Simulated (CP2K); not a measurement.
**GFN1-xTB run of C2H6GeO (SMILES C=[C](O)[GeH3])**

Aim: the energy change on altering one bond length of C2H6GeO at GFN1-xTB, from 2 runs. 

The calculation is run with CP2K 2026.2.

1 further run of the same task is left out (it didn't finish).

### Step 1. The system as given

C2H6GeO has 10 atoms, charge 0, and is taken as a singlet. As SMILES, `C=[C](O)[GeH3]`. Geometry: a GFN2-xTB relaxation, a rough one for these elements and not checked as a minimum. This is one conformer, not always the lowest.

Bond lengths: C1–C2 1.327 Å, C2–O3 1.368 Å, C2–Ge4 1.956 Å, C1–H5 1.077 Å, C1–H6 1.075 Å, O3–H7 0.964 Å, Ge4–H8 1.500 Å, Ge4–H9 1.488 Å, Ge4–H10 1.501 Å. Some angles: C1–C2–O3 120.0°, C1–C2–Ge4 123.2°, O3–C2–Ge4 116.9°, C2–C1–H5 121.8°, C2–C1–H6 120.3°, C2–O3–H7 109.8°, C2–Ge4–H8 110.0°, C2–Ge4–H9 112.1°, C2–Ge4–H10 109.6°, H5–C1–H6 118.0°.

### Step 2. A single-point energy at GFN1-xTB

File qs.inp:

```
&GLOBAL
  PROJECT_NAME qs
  RUN_TYPE ENERGY
  PRINT_LEVEL MEDIUM
&END GLOBAL

&FORCE_EVAL
  METHOD QS
  &DFT
    &QS
      METHOD XTB
      EPS_DEFAULT 1.0E-10
      &XTB
        GFN_TYPE 1
        CHECK_ATOMIC_CHARGES F
      &END XTB
    &END QS
    &POISSON
      PERIODIC NONE
      POISSON_SOLVER ANALYTIC
    &END POISSON
    # SCF settings
    &SCF
      SCF_GUESS ATOMIC
      EPS_SCF 1.0E-06
      MAX_SCF 50
      &OT
        MINIMIZER DIIS
        PRECONDITIONER FULL_SINGLE_INVERSE
      &END OT
      &OUTER_SCF
        EPS_SCF 1.0E-06
        MAX_SCF 5
      &END OUTER_SCF
    &END SCF
    &PRINT
      &MOMENTS
        PERIODIC F
        REFERENCE COM
        MAX_MOMENT 1
      &END MOMENTS
      &MO_CUBES
        NLUMO 1
        NHOMO -1
        WRITE_CUBE F
      &END MO_CUBES
      &HIRSHFELD OFF
      &END HIRSHFELD
    &END PRINT
  &END DFT
  # atoms, cell and kinds
  &SUBSYS
    &CELL
      ABC 11.4 11.9 11.9
      PERIODIC NONE
    &END CELL
    &COORD
      C      4.600215     7.370260     5.004955
      C      5.551755     6.449770     5.101165
      O      6.309625     6.132600     4.006725
      Ge     5.943145     5.484640     6.756835
      H      4.401705     7.886020     4.080845
      H      4.001935     7.622110     5.861395
      H      6.960675     5.462520     4.243265
      H      5.725295     4.013980     6.557325
      H      5.109815     5.963500     7.893275
      H      7.398065     5.632700     7.094555
    &END COORD
  &END SUBSYS
&END FORCE_EVAL
```

Command:

```sh
$ OMP_NUM_THREADS=1 cp2k.psmp -i qs.inp -o qs.out
```

Standard output (excerpt; [...] marks lines left out):

```text
CP2K| version string:                                       CP2K version 2026.2
[...]
 GLOBAL| Method name                                                        CP2K
[...]
 GLOBAL| Run type                                                         ENERGY
[...]
                             - Atoms:                                         10
[...]
                             - Spherical basis functions:                     33
[...]
 Number of electrons:                                                         24
[...]
     1 OT DIIS     0.80E-01    0.0     0.16515545       -13.5620172866 -1.36E+01
[...]
    22 OT DIIS     0.80E-01    0.0     0.00000083       -13.7881473355 -4.62E-11
  *** SCF run converged in    22 steps ***
[...]
 TB_DIPOLE| Moment [Debye]          0.22929907      -0.38429574       0.57375023
 TB_DIPOLE| Derivative [a.u.]       0.00000000       0.00000000       0.00000000
[...]
 ENERGY| Total FORCE_EVAL ( QS ) energy [hartree]            -13.788147335480041
[...]
```

It took 0.85 s on 1 thread of Arm Neoverse N1, shared host; peak memory 0.15 GiB.

### Step 3. The distorted shape, same level

File molecule.inp:

```
&GLOBAL
  PROJECT_NAME molecule
  RUN_TYPE ENERGY
  PRINT_LEVEL MEDIUM
&END

&FORCE_EVAL
  METHOD Quickstep
  &DFT
    CHARGE 0
    MULTIPLICITY 1
    &QS
      METHOD XTB
      EPS_DEFAULT 1.0E-10
      &XTB
        GFN_TYPE 1
        CHECK_ATOMIC_CHARGES F
      &END
    &END
    &POISSON
      PERIODIC NONE
      POISSON_SOLVER ANALYTIC
    &END
    &SCF
      SCF_GUESS ATOMIC
      EPS_SCF 1.0E-06
      MAX_SCF 50
      &OT ON
        MINIMIZER DIIS
        PRECONDITIONER FULL_SINGLE_INVERSE
      &END
      &OUTER_SCF
        EPS_SCF 1.0E-06
        MAX_SCF 5
      &END
    &END
    &PRINT
      &MOMENTS
        PERIODIC F
        REFERENCE COM
        MAX_MOMENT 1
      &END
      &MO_CUBES
        NLUMO 1
        NHOMO -1
        WRITE_CUBE F
      &END
      &HIRSHFELD OFF
      &END
    &END
  &END
  &SUBSYS
    &CELL
      ABC [angstrom] 11.4 11.9 12.1
      PERIODIC NONE
    &END
    &COORD
      C      4.600215     7.370260     4.991327
      C      5.551755     6.449770     5.087537
      O      6.309625     6.132600     3.993097
      Ge     5.943145     5.484640     6.743207
      H      4.401705     7.886020     4.067217
      H      4.001935     7.622110     5.847767
      H      6.960675     5.462520     4.229637
      H      5.725295     4.013980     6.543697
      H      4.943173     6.059258     8.106903
      H      7.398065     5.632700     7.080927
    &END
  &END
&END
```

Command:

```sh
$ OMP_NUM_THREADS=1 cp2k.psmp molecule.inp > molecule.out
```

Standard output (excerpt; [...] marks lines left out):

```text
CP2K| version string:                                       CP2K version 2026.2
[...]
 GLOBAL| Method name                                                        CP2K
[...]
 GLOBAL| Run type                                                         ENERGY
[...]
                             - Atoms:                                         10
[...]
                             - Spherical basis functions:                     33
[...]
 Number of electrons:                                                         24
[...]
     1 OT DIIS     0.80E-01    0.0     0.17050719       -13.5427350379 -1.35E+01
[...]
    23 OT DIIS     0.80E-01    0.0     0.00000078       -13.7709639593 -2.27E-11
  *** SCF run converged in    23 steps ***
[...]
 TB_DIPOLE| Moment [Debye]          0.44993993      -0.54723623       0.38178956
 TB_DIPOLE| Derivative [a.u.]       0.00000000       0.00000000       0.00000000
[...]
 ENERGY| Total FORCE_EVAL ( QS ) energy [hartree]            -13.770963959277077
[...]
```

Run time: 0.87 s. Hardware: 1 thread of Arm Neoverse N1, shared host; peak memory 0.15 GiB.

### Step 4. What came out

At GFN1-xTB:

| quantity | value |
| --- | --- |
| first shape: total energy | -13.78815 Eh |
| first shape: dipole moment (from atomic charges alone) | 0.73 D |
| first shape: HOMO energy | -11.89 eV |
| first shape: dispersion energy | -7.68 kJ/mol |
| distorted shape: total energy | -13.77096 Eh |
| distorted shape: dipole moment (from atomic charges alone) | 0.80 D |
| distorted shape: HOMO energy | -11.85 eV |
| distorted shape: dispersion energy | -7.72 kJ/mol |
| energy change with the Ge4–H9 bond stretched from 1.488 to 1.786 Å | 0.468 eV |

With the Ge4–H9 bond stretched from 1.488 to 1.786 Å the energy rises by 0.47 eV (10.8 kcal/mol). The first shape isn't relaxed at this level, so the change isn't measured from a minimum. The dipole (first shape) comes from point charges on the atoms alone, without atomic dipoles, so it is partial. The dipole (distorted shape) comes from point charges on the atoms alone, without atomic dipoles, so it is partial.
